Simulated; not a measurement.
# An O vacancy in rocksalt CdO, 63 atoms, charge +2, part 3 of 3

unnamed code, PAW. Earlier steps stand in the parts before.

## Step 5: HSE06 on the same atoms

in.yaml

```yaml
crystal:
  lattice:
    - [9.381147, 0.000000, 0.000000]
    - [0.000000, 9.381147, 0.000000]
    - [0.000000, 0.000000, 9.381147]
  atoms:
    - { symbol: O, position: [0.250844, 0.989870, 0.003145] }
    - { symbol: O, position: [0.249542, 0.995420, 0.496429] }
    - { symbol: O, position: [0.251303, 0.501501, 0.995542] }
    - { symbol: O, position: [0.751588, 0.001926, 0.999912] }
    - { symbol: O, position: [0.754791, 0.005228, 0.497643] }
    - { symbol: O, position: [0.739397, 0.501145, 0.002908] }
    - { symbol: O, position: [0.745068, 0.499722, 0.496463] }
    - { symbol: O, position: [0.998391, 0.248613, 0.994344] }
    - { symbol: O, position: [0.127427, 0.377845, 0.559832] }
    - { symbol: O, position: [0.998520, 0.760707, 0.003138] }
    - { symbol: O, position: [0.000878, 0.754287, 0.496097] }
    - { symbol: O, position: [0.510120, 0.248693, 0.002830] }
    - { symbol: O, position: [0.503842, 0.251280, 0.496347] }
    - { symbol: O, position: [0.498408, 0.748844, 0.999726] }
    - { symbol: O, position: [0.494224, 0.744523, 0.498078] }
    - { symbol: O, position: [0.002989, 0.011148, 0.259591] }
    - { symbol: O, position: [0.002800, 0.009821, 0.738741] }
    - { symbol: O, position: [0.001036, 0.498127, 0.245520] }
    - { symbol: O, position: [0.985729, 0.515009, 0.769142] }
    - { symbol: O, position: [0.499962, 0.999519, 0.252177] }
    - { symbol: O, position: [0.503394, 0.997251, 0.745944] }
    - { symbol: O, position: [0.489375, 0.497266, 0.258883] }
    - { symbol: O, position: [0.491036, 0.497323, 0.739599] }
    - { symbol: O, position: [0.248185, 0.251813, 0.245677] }
    - { symbol: O, position: [0.264498, 0.235862, 0.768925] }
    - { symbol: O, position: [0.246762, 0.739283, 0.259120] }
    - { symbol: O, position: [0.246870, 0.741684, 0.739796] }
    - { symbol: O, position: [0.760230, 0.253135, 0.259258] }
    - { symbol: O, position: [0.759633, 0.253258, 0.738797] }
    - { symbol: O, position: [0.749360, 0.750443, 0.252077] }
    - { symbol: O, position: [0.747124, 0.753570, 0.745956] }
    - { symbol: Cd, position: [0.001183, 0.004226, 0.996354] }
    - { symbol: Cd, position: [0.000464, 0.996152, 0.499424] }
    - { symbol: Cd, position: [0.995928, 0.503998, 0.002389] }
    - { symbol: Cd, position: [0.977456, 0.521515, 0.492256] }
    - { symbol: Cd, position: [0.501556, 0.998511, 0.998538] }
    - { symbol: Cd, position: [0.504795, 0.995106, 0.499502] }
    - { symbol: Cd, position: [0.495786, 0.498975, 0.996870] }
    - { symbol: Cd, position: [0.503285, 0.499432, 0.499537] }
    - { symbol: Cd, position: [0.253622, 0.246379, 0.002325] }
    - { symbol: Cd, position: [0.270981, 0.227926, 0.491889] }
    - { symbol: Cd, position: [0.248564, 0.746136, 0.996687] }
    - { symbol: Cd, position: [0.249085, 0.753732, 0.499698] }
    - { symbol: Cd, position: [0.753825, 0.251525, 0.996264] }
    - { symbol: Cd, position: [0.745696, 0.250808, 0.499341] }
    - { symbol: Cd, position: [0.748178, 0.751928, 0.998559] }
    - { symbol: Cd, position: [0.744549, 0.755310, 0.499439] }
    - { symbol: Cd, position: [0.251344, 0.994993, 0.246319] }
    - { symbol: Cd, position: [0.252681, 0.996246, 0.752102] }
    - { symbol: Cd, position: [0.246471, 0.496879, 0.241602] }
    - { symbol: Cd, position: [0.239595, 0.489901, 0.747133] }
    - { symbol: Cd, position: [0.751385, 0.001678, 0.247499] }
    - { symbol: Cd, position: [0.752456, 0.002848, 0.749935] }
    - { symbol: Cd, position: [0.744671, 0.501729, 0.246358] }
    - { symbol: Cd, position: [0.745845, 0.502954, 0.752061] }
    - { symbol: Cd, position: [0.002898, 0.253382, 0.240363] }
    - { symbol: Cd, position: [0.010997, 0.261295, 0.746184] }
    - { symbol: Cd, position: [0.998235, 0.754939, 0.246391] }
    - { symbol: Cd, position: [0.997421, 0.754619, 0.751873] }
    - { symbol: Cd, position: [0.504684, 0.248560, 0.246282] }
    - { symbol: Cd, position: [0.504144, 0.247831, 0.751800] }
    - { symbol: Cd, position: [0.498208, 0.748678, 0.247567] }
    - { symbol: Cd, position: [0.497468, 0.747749, 0.750109] }
  symmetry: { detect: false }
kpoints:
  mp_grid: { grid: [1, 1, 1], shift: [0.25, 0.25, 0.25] }
hamiltonian:
  xc: hse06
total_charge: 2
scf:
  occupations: { method: fermi_dirac, width: 0.01 }
output:
  forces: true
  eigenvalues: true
  populations: true
  charged_corrections: { epsilon: 21 }
  eigenstates: { kpoints: [[0.25, 0.25, 0.25]], e_range: [-6.0, 6.0], localisation: true }
```

Launch:

```bash
dft run in.yaml --threads 8 --pin off --max-ram 118750MiB --runs-dir r --events-out ev --progress --plain --backend cuda --devices 0,
```

What it wrote:

```text
Pseudopotentials: kind: paw
Functional definition: HSE06
  parameter a = 0.25
  parameter omega = 0.11/bohr
  exchange = pbe_x - a*pbe_x_sr(omega) + a*exact_x_sr(omega)
  correlation = pbe_c
Crystal: 63 atoms, lattice volume = 825.596 Å³
Basis set: ecut = 420 eV, 16135 PW (Γ), exchange–correlation on 128×128×128 points (8 copies of the dense FFT grid, shifted against one another)
Bands: 495, of which v1, the nominal top of the filled ones, is band 412 counted from 1 (411 counted from 0)
Symmetry: 1 space group operations
k-points: 1
Non-local potential: O, projectors of the file, l = 0: 2, l = 1: 2, l = 2: 1
Non-local potential: Cd, projectors of the file, l = 0: 3, l = 1: 2, l = 2: 2, l = 3: 1
PAW form: soft (Blöchl's): semilocal exchange-correlation on the pseudo side does not see the compensation charge
PAW frozen core: O, regenerated for the run's functional, and the local potential with it (the file was generated under x = pbe(κ = 0.804, μ = 0.2195149727645171), c = pbe(β = 0.06672455060314922))
PAW frozen core: Cd, regenerated for the run's functional, and the local potential with it (the file was generated under x = pbe(κ = 0.804, μ = 0.2195149727645171), c = pbe(β = 0.06672455060314922))
PAW one-centre angular grid: O, 110 points (default); XC on 96 Gauss nodes
PAW one-centre angular grid: Cd, 590 points (default); XC on 64 Gauss nodes
Initial density: superposition of atomic densities (neutral atoms scaled as one to the charged cell's electrons: chi_scale 0, normalization atom), corrected by the library's trained network
Initial wavefunctions: pseudopotential atomic-orbital guess
Functional: x = pbe(κ = 0.804, μ = 0.2195149727645171), c = pbe(β = 0.06672455060314922), warm-up for x = pbe(κ = 0.804, μ = 0.2195149727645171) + 0.25 (exact − pbe) at short range (hse, ω = 0.20786987370883472 Å⁻¹), c = pbe(β = 0.06672455060314922); HSE06 as pw.x's `hse` composes it (authors' and Libxc's form: `xc: wpbeh`)
SCF iter   1: F=—  HF=-281744.033489 eV  |F-HF|=—  |Δ(HF+E_count)|=         —  Δρ=1.41e-2  dr2=1.72e0  ethr=1.77e-3  ⟨swp⟩=20.0  Hψ=2088  notcnv=2
preconditioner: auto → none  [insulator: Δε(μ)=0.910 eV  Ē_g=13.666 eV  σ=0.010 eV  W_gap=1.00  n_scr=256 (ndim 8)  ℏωp=30.8 eV  f_vac=0.005  D(μ)=0.00/eV (n_scr^D=0)]
iter 2 solved again at ethr=1.25e-5 eV; its pass at ethr=2.09e-4 eV (dr2=1.03e-1 eV) is discarded
SCF iter   2: F=—  HF=-281743.473195 eV  |F-HF|=—  |Δ(HF+E_count)|=   5.60e-1  Δρ=4.21e-3  dr2=1.03e-1  ethr=1.25e-5  ⟨swp⟩=6.0  Hψ=2402  notcnv=0  defer=5
SCF iter   3: F=—  HF=-281743.446337 eV  |F-HF|=—  |Δ(HF+E_count)|=   2.69e-2  Δρ=1.20e-3  dr2=1.40e-2  ethr=1.25e-5  ⟨swp⟩=8.0  Hψ=1316  notcnv=0  defer=2
SCF iter   4: F=—  HF=-281743.446542 eV  |F-HF|=—  |Δ(HF+E_count)|=   2.05e-4  Δρ=4.67e-4  dr2=2.98e-3  ethr=1.70e-6  ⟨swp⟩=8.0  Hψ=1260  notcnv=0  defer=3
SCF iter   5: F=-281743.446067 eV  HF=-281743.446044 eV  |F-HF|=2.24e-5  |Δ(HF+E_count)|=   4.98e-4  Δρ=9.68e-5  dr2=4.69e-5  ethr=3.62e-7  ⟨swp⟩=7.0  Hψ=1212  notcnv=0  defer=2
SCF 1 stopped early in 5 iterations: F = -281743.446067 eV  dr2 = 4.69e-5
Initial density: handed on by an earlier stage of this run
Initial wavefunctions: those handed on with the density
Functional: x = pbe(κ = 0.804, μ = 0.2195149727645171) + 0.25 (exact − pbe) at short range (hse, ω = 0.20786987370883472 Å⁻¹), c = pbe(β = 0.06672455060314922); HSE06 as pw.x's `hse` composes it (authors' and Libxc's form: `xc: wpbeh`)
Exchange kernel: α = 0.2500, screened, ω = 0.2079 Å⁻¹, Wigner–Seitz truncation, v(0) = 872.9652 eV·Å³, q-mesh 1×1×1, nearest image of the exchange supercell L = 9.38 Å, pair-density grid 48×48×48, without the augmentation charges, whose exchange is taken in its separable form (sized by the pseudopotential files, 64×64×64 at the most), smooth part of the exchange summed in real space on grids 64×66 [...]
Frozen-core exchange: fock
SCF iter   1: F=—  HF=-281853.927430 eV  |F-HF|=—  |Δ(HF+E_count)|=         —  Δρ=1.16e-2  dr2=1.11e0  ethr=5.70e-8  ⟨swp⟩=12.0  Hψ=2516  notcnv=0
preconditioner: auto → none  [insulator: Δε(μ)=2.028 eV  Ē_g=15.937 eV  σ=0.010 eV  W_gap=1.00  n_scr=256 (ndim 8)  ℏωp=30.8 eV  f_vac=0.009  D(μ)=0.00/eV (n_scr^D=0)]
SCF iter   2: F=—  HF=-281853.688415 eV  |F-HF|=—  |Δ(HF+E_count)|=   2.39e-1  Δρ=8.37e-3  dr2=4.00e-1  ethr=5.70e-8  ⟨swp⟩=5.0  Hψ=2291  notcnv=0
SCF iter   3: F=—  HF=-281853.614140 eV  |F-HF|=—  |Δ(HF+E_count)|=   7.43e-2  Δρ=2.90e-3  dr2=9.95e-2  ethr=5.70e-8  ⟨swp⟩=5.0  Hψ=1933  notcnv=0
SCF iter   4: F=—  HF=-281853.985287 eV  |F-HF|=—  |Δ(HF+E_count)|=   3.71e-1  Δρ=2.71e-3  dr2=6.93e-2  ethr=5.70e-8  ⟨swp⟩=6.0  Hψ=1975  notcnv=0
SCF iter   5: F=—  HF=-281853.971703 eV  |F-HF|=—  |Δ(HF+E_count)|=   1.36e-2  Δρ=1.32e-3  dr2=2.16e-2  ethr=5.70e-8  ⟨swp⟩=5.0  Hψ=1860  notcnv=0
SCF iter   6: F=—  HF=-281853.967749 eV  |F-HF|=—  |Δ(HF+E_count)|=   3.95e-3  Δρ=2.53e-4  dr2=1.19e-3  ethr=5.70e-8  ⟨swp⟩=4.0  Hψ=1514  notcnv=0
SCF iter   7: F=—  HF=-281853.972739 eV  |F-HF|=—  |Δ(HF+E_count)|=   4.99e-3  Δρ=2.69e-4  dr2=5.28e-4  ethr=5.70e-8  ⟨swp⟩=6.0  Hψ=1518  notcnv=0
SCF iter   8: F=-281853.972617 eV  HF=-281853.972640 eV  |F-HF|=2.24e-5  |Δ(HF+E_count)|=   9.93e-5  Δρ=5.14e-5  dr2=5.39e-5  ethr=5.70e-8  ⟨swp⟩=3.0  Hψ=983  notcnv=0
SCF 2 stopped early in 8 iterations: F = -281853.972617 eV  dr2 = 5.39e-5
  Residual-converged pass: ⟨swp⟩=4.0  Hψ=1304  notcnv=0  max |occ|·‖R‖ = 6.6e-6 eV (tolerance 6.7e-6 eV)  dr2=5.39e-5  dr2_onsite=1.58e-6  max |Δocc| = 0.0e0
hybrid outer 1: dexx = +3.985e-1 eV, tail = 7.06e-4 eV
SCF iter   1: F=—  HF=-281853.968345 eV  |F-HF|=—  |Δ(HF+E_count)|=         —  Δρ=1.15e-4  dr2=9.57e-5  ethr=4.29e-7  ⟨swp⟩=10.0  Hψ=1116  notcnv=0
preconditioner: auto → none  [insulator: Δε(μ)=1.988 eV  Ē_g=15.898 eV  σ=0.010 eV  W_gap=1.00  n_scr=256 (ndim 8)  ℏωp=30.8 eV  f_vac=0.016  D(μ)=0.00/eV (n_scr^D=0)]
SCF iter   2: F=—  HF=-281853.968331 eV  |F-HF|=—  |Δ(HF+E_count)|=   1.41e-5  Δρ=2.82e-5  dr2=5.13e-6  ethr=9.85e-9  ⟨swp⟩=3.0  Hψ=1255  notcnv=0
SCF iter   3: F=—  HF=-281853.968338 eV  |F-HF|=—  |Δ(HF+E_count)|=   6.49e-6  Δρ=2.32e-5  dr2=4.14e-6  ethr=4.68e-10  ⟨swp⟩=6.0  Hψ=1275  notcnv=0  defer=5
SCF iter   4: F=—  HF=-281853.968337 eV  |F-HF|=—  |Δ(HF+E_count)|=   7.32e-7  Δρ=9.58e-6  dr2=1.21e-6  ethr=4.68e-10  ⟨swp⟩=6.0  Hψ=1028  notcnv=0  defer=1
SCF iter   5: F=—  HF=-281853.968337 eV  |F-HF|=—  |Δ(HF+E_count)|=   2.12e-7  Δρ=2.06e-6  dr2=5.87e-8  ethr=1.17e-10  ⟨swp⟩=5.0  Hψ=1016  notcnv=0  defer=1
SCF iter   6: F=—  HF=-281853.968337 eV  |F-HF|=—  |Δ(HF+E_count)|=   2.42e-7  Δρ=4.25e-6  dr2=1.48e-7  ethr=1.04e-11 (applied; sched 2.00e-12)  ⟨swp⟩=7.0  Hψ=1222  notcnv=0  defer=7
SCF iter   7: F=-281853.968337 eV  HF=-281853.968337 eV  |F-HF|=2.21e-9  |Δ(HF+E_count)|=   3.22e-8  Δρ=6.19e-7  dr2=3.20e-9  ethr=1.03e-11 (applied; sched 2.00e-12)  ⟨swp⟩=7.0  Hψ=1008  notcnv=0  defer=1
SCF 3 converged in 7 iterations: F = -281853.968337 eV  dr2 = 3.20e-9
  Residual-converged pass: ⟨swp⟩=2.0  Hψ=907  notcnv=0  max |occ|·‖R‖ = 1.5e-6 eV (tolerance 2.5e-6 eV)  dr2=3.21e-9  dr2_onsite=4.28e-10  max |Δocc| = 0.0e0
[... from here the SCF cycle lines were not kept, up to the last twenty ...]
hybrid outer 2: dexx = +7.929e-6 eV, tail = 1.29e-7 eV, Δε = 3.67e-3 eV (about 6.38e-5 eV left of the loop's levels), ΔF = 2.13e-2 eV/Å (tail 1.76e-3)
SCF iter   1: F=—  HF=-281853.968338 eV  |F-HF|=—  |Δ(HF+E_count)|=         —  Δρ=1.76e-6  dr2=1.36e-8  ethr=7.85e-11  ⟨swp⟩=20.0  Hψ=1318  notcnv=1
preconditioner: auto → none  [insulator: Δε(μ)=1.989 eV  Ē_g=15.899 eV  σ=0.010 eV  W_gap=1.00  n_scr=256 (ndim 8)  ℏωp=30.8 eV  f_vac=0.016  D(μ)=0.00/eV (n_scr^D=0)]
SCF iter   2: F=-281853.968338 eV  HF=-281853.968338 eV  |F-HF|=2.33e-9  |Δ(HF+E_count)|=   2.27e-9  Δρ=6.13e-7  dr2=2.91e-9  ethr=1.89e-11 (applied; sched 1.26e-12)  ⟨swp⟩=2.0  Hψ=907  notcnv=0
SCF 4 converged in 2 iterations: F = -281853.968338 eV  dr2 = 2.91e-9
  Residual-converged pass: ⟨swp⟩=3.0  Hψ=916  notcnv=0  max |occ|·‖R‖ = 1.7e-6 eV (tolerance 1.7e-6 eV)  dr2=3.23e-9  dr2_onsite=1.55e-10  max |Δocc| = 0.0e0
hybrid outer 3: dexx = +2.950e-9 eV, tail = 6.18e-9 eV, Δε = 8.32e-5 eV (about 2.01e-5 eV left of the loop's levels), ΔF = 2.99e-4 eV/Å (tail 3.16e-4)
NSCF: frozen V_eff on 1 k-points
hybrid SCF converged: 3 outer / 17 inner (+5 warm-up), last move |dexx| = 2.95e-9 eV, tail = 6.18e-9 eV
Stability not checked: this state was not tested for a lower state beside it, because the functional holds exact exchange (a hybrid, or Hartree-Fock), whose exchange loop this test does not read (fock_operator; see scf.lower_state_search)
Free energy (F): -281853.968338 eV
Harris-Foulkes:  -281853.968338 eV  (|F-HF|=2.33e-9)
Internal energy: -281853.968338 eV  (E = F + TS)
E sigma→0 (E₀):  -281853.968338 eV
Fermi energy:    12.612908 eV
--- Per-component energies (eV) ---
  E_band       = -13491.422972
  E_kinetic    = 21624.835343
  E_local      = -98128.512401  (includes V_loc(G=0)·N_el)
  E_nonlocal   = 2619.690487
  E_hartree    = 45614.914526
  E_xc         = -6326.208606
  E_vxc        = -7909.270854  (∫ρ·V_xc dr)
  E_exx        = -3422.880690  (= α·E_x^exact, valence–valence)
  E_paw        = -133934.893445  (= ΣΔE_a)
  E_vpaw       = -16082.304257  (= ΣTr[D̂ρ^β])
  E_aug_tail   = 0.073392  (compensation charges beyond the density's cutoff)
  E_ewald      = -109880.896316
  E_core_change = -20.090628  (= ΣΔE_core)
  E_smearing   = -0.000000  (= −TS)
  E_closure    = -0.000001  (closes the sum)
  E_deformation_potential = 38.657484  (in the stress; not in F)
  Σ components = -281853.968338   (vs F -281853.968338, Δ=0.00e0)
--- Forces (eV/Å), atoms counted from 1 ---
  atom   1  O     -0.00247255     0.01536744     0.00793296
  atom   2  O     -0.00871381     0.04661971     0.00937982
  atom   3  O     -0.00410196     0.00437733     0.04926998
  atom   4  O      0.00546359     0.00419241     0.00982824
  atom   5  O      0.02522146     0.02523671    -0.00817841
  atom   6  O      0.01900460     0.00159640     0.01457400
  atom   7  O      0.04345308    -0.00365574     0.01095188
  atom   8  O     -0.00138233     0.00313837     0.06535667
  atom   9  O     -0.00049244     0.00500992    -0.21067945
  atom  10  O      0.00192867    -0.01832366     0.01354167
  atom  11  O     -0.00193822    -0.03449299     0.01451294
  atom  12  O     -0.01002754     0.00759130     0.01809426
  atom  13  O     -0.03391609     0.00017593     0.00729174
  atom  14  O     -0.00505049    -0.00666554     0.01162119
  atom  15  O     -0.02164198    -0.01925588    -0.00466312
  atom  16  O     -0.00375414     0.01281820     0.02591106
  atom  17  O     -0.00264256    -0.00647022    -0.03623650
  atom  18  O      0.00807640     0.00135109     0.05623983
  atom  19  O     -0.00818524    -0.02033877    -0.01747044
  atom  20  O      0.00497535     0.00915659     0.01405489
  atom  21  O      0.00382919    -0.00568192    -0.01263691
  atom  22  O     -0.02102807    -0.00382798     0.03497134
  atom  23  O      0.00624720     0.01244156    -0.03467168
  atom  24  O     -0.00852815     0.00234273     0.04332633
  atom  25  O     -0.01843685    -0.00386354    -0.01033951
  atom  26  O     -0.00205083    -0.01061148     0.03014531
  atom  27  O      0.01422410     0.00251484    -0.04135153
  atom  28  O      0.02286522    -0.00003976     0.03213091
  atom  29  O     -0.00985353    -0.00527122    -0.04032105
  atom  30  O      0.00315286     0.00334228     0.01734742
  atom  31  O     -0.01404143     0.00794497    -0.01420234
  atom  32  Cd     0.00344078     0.00099484    -0.00960331
  atom  33  Cd     0.00058339    -0.14385890     0.01025529
  atom  34  Cd    -0.00168755     0.00830015    -0.04863093
  atom  35  Cd     0.00243136     0.00422627     0.04422327
  atom  36  Cd    -0.00354312     0.00658234    -0.00977829
  atom  37  Cd     0.00145803    -0.00469815     0.00800351
  atom  38  Cd    -0.00152208    -0.01123088    -0.01210711
  atom  39  Cd     0.14072072    -0.00364934     0.00909663
  atom  40  Cd     0.00994310    -0.00595604    -0.04576048
  atom  41  Cd     0.00938797    -0.00409457     0.05538074
  atom  42  Cd    -0.00709763    -0.00252391    -0.00414474
  atom  43  Cd    -0.00358534     0.13720181     0.00926719
  atom  44  Cd    -0.00097067     0.00237303    -0.00782167
  atom  45  Cd    -0.14331388    -0.00030696     0.00951909
  atom  46  Cd     0.00546751    -0.00486628    -0.01138041
  atom  47  Cd     0.00288142    -0.00395529     0.01069493
  atom  48  Cd     0.00508557     0.00189149    -0.01847055
  atom  49  Cd     0.00541424     0.05040685     0.01720993
  atom  50  Cd    -0.00560503    -0.01195455    -0.11719058
  atom  51  Cd    -0.03440794    -0.03100796     0.08616179
  atom  52  Cd    -0.00708941    -0.00353450    -0.00665352
  atom  53  Cd    -0.00638850    -0.00791184     0.00651917
  atom  54  Cd    -0.00138174     0.00306511    -0.02541864
  atom  55  Cd     0.05480361     0.00854758     0.01818961
  atom  56  Cd     0.00981154     0.00588531    -0.10805307
  atom  57  Cd     0.04666382     0.04790089     0.09040021
  atom  58  Cd    -0.00444065     0.00005212    -0.02234302
  atom  59  Cd    -0.01009635    -0.05777944     0.02041753
  atom  60  Cd    -0.00523346    -0.00451269    -0.02254219
  atom  61  Cd    -0.05640397    -0.01212011     0.02106473
  atom  62  Cd     0.00533916     0.00035620    -0.00595606
  atom  63  Cd     0.00910837     0.00944726     0.00382459
  max |Σ_I F_I| component: 1.05e-4 eV/Å
--- Charged-cell corrections in eV (Makov–Payne, q = +2.000 e, ε = 21.000) ---
  F (periodic)     = -281853.968338  (uncorrected; the corrections below are reported, never added to it)
  E_corr1          = +0.414774  (monopole, q²α_M/2εL)
  F Makov-Payne    = -281853.553564  (F + E_corr1; no measured alignment; for a localised charge, not one spread in a band: unchecked)
--- Band table (eV) ---
  k-point 0: bands = [... 400 lower levels ..., "11.1262", "11.1852", "11.2072", "11.2672", "11.2829", "11.2973", "11.3816", "11.4082", "11.4568", "11.4809", "11.5346", "11.6186", "13.6072", "15.0393", "15.4870", "15.6315", "16.2134", "16.5273", "16.7464", "17.0328", "17.1695", "17.2607", "17.3467", "17.6169", ... 71 higher levels ...]
--- Löwdin populations: 63 sites ---
  site symbol       q [e]
     0      O      7.2288
     1      O      7.2436
     2      O      7.2435
     3      O      7.2303
     4      O      7.2249
     5      O      7.2288
     6      O      7.2435
     7      O      7.2437
     8      O      7.2102
     9      O      7.2284
    10      O      7.2443
    11      O      7.2285
    12      O      7.2444
    13      O      7.2302
    14      O      7.2247
    15      O      7.2184
    16      O      7.2157
    17      O      7.2234
    18      O      7.2268
    19      O      7.2294
    20      O      7.2296
    21      O      7.2187
    22      O      7.2174
    23      O      7.2235
    24      O      7.2269
    25      O      7.2185
    26      O      7.2175
    27      O      7.2187
    28      O      7.2157
    29      O      7.2294
    30      O      7.2295
    31     Cd     18.5716
    32     Cd     18.5882
    33     Cd     18.5731
    34     Cd     18.5698
    35     Cd     18.5696
    36     Cd     18.5744
    37     Cd     18.5710
    38     Cd     18.5867
    39     Cd     18.5729
    40     Cd     18.5697
    41     Cd     18.5710
    42     Cd     18.5866
    43     Cd     18.5716
    44     Cd     18.5882
    45     Cd     18.5697
    46     Cd     18.5745
    47     Cd     18.5703
    48     Cd     18.5700
    49     Cd     18.5840
    50     Cd     18.5699
    51     Cd     18.5688
    52     Cd     18.5684
    53     Cd     18.5702
    54     Cd     18.5700
    55     Cd     18.5857
    56     Cd     18.5703
    57     Cd     18.5709
    58     Cd     18.5695
    59     Cd     18.5709
    60     Cd     18.5695
    61     Cd     18.5685
    62     Cd     18.5687
  spilling = 0.006783 (of n_electrons = 824.000000)
```

Wall time 31 s (1 × NVIDIA GB300 Max-Q with 8 threads of Arm Neoverse-V2, shared host); peak host memory 3.4 GiB.

At the single k point (¼, ¼, ¼) the filled levels end at 11.619 eV and the empty ones begin at 13.607 eV, a spacing of 1.99 eV.

Frontier states and how far they spread:

```
level (eV)  spin  filling  atoms sharing it  main element  its share  largest atom
     -0.32  both     2.00              28.8             O       0.82             –
     -0.24  both     2.00              38.4             O       0.81             –
     -0.21  both     2.00              26.1             O       0.82             –
     -0.16  both     2.00              34.7             O       0.83             –
     -0.14  both     2.00              30.6             O       0.83             –
     -0.08  both     2.00              32.3             O       0.83             –
      0.00  both     2.00              19.7             O       0.83    O19 (0.12)
      1.99  both     0.00              58.1             O       0.54             –
```

## Step 6: What came out

This closing draws on all 3 parts.

| level | time | top filled to lowest empty (eV) |
| --- | --- | --- |
| PBEsol, relaxation | 4.7 s (GPU) | 0.78 |
| HSE06 | 31 s (GPU) | 1.97 |
| HSE06, at the band's top | 31 s (GPU) | 1.99 |

| quantity | value |
| --- | --- |
| relaxation | 4 recorded steps, 0.87 eV gained |
| largest shift | 0.12 Å (O18) |
| barrier forwards, backwards | 1.28, 1.28 eV |
| jump | O by 3.15 Å |
| band iterations | 13 |
| top less start by HSE06 | 1.45 eV |

**Reading.** The relaxation lowers the energy by 0.87 eV; the largest shift is 0.12 Å (O18). The PBEsol barrier is 1.28 eV forwards and 1.28 eV back, about 49 times kT at 300 K, without charge corrections. The cell's size and k points aren't converged for it. The program's check left the order of the top open. On the same two geometries HSE06 gives 1.45 eV. At the same k points, PBEsol gives a spacing 1.19 eV smaller than the 1.97 eV of HSE06. In a defect cell this spacing can involve defect levels, so it need not be the gap.
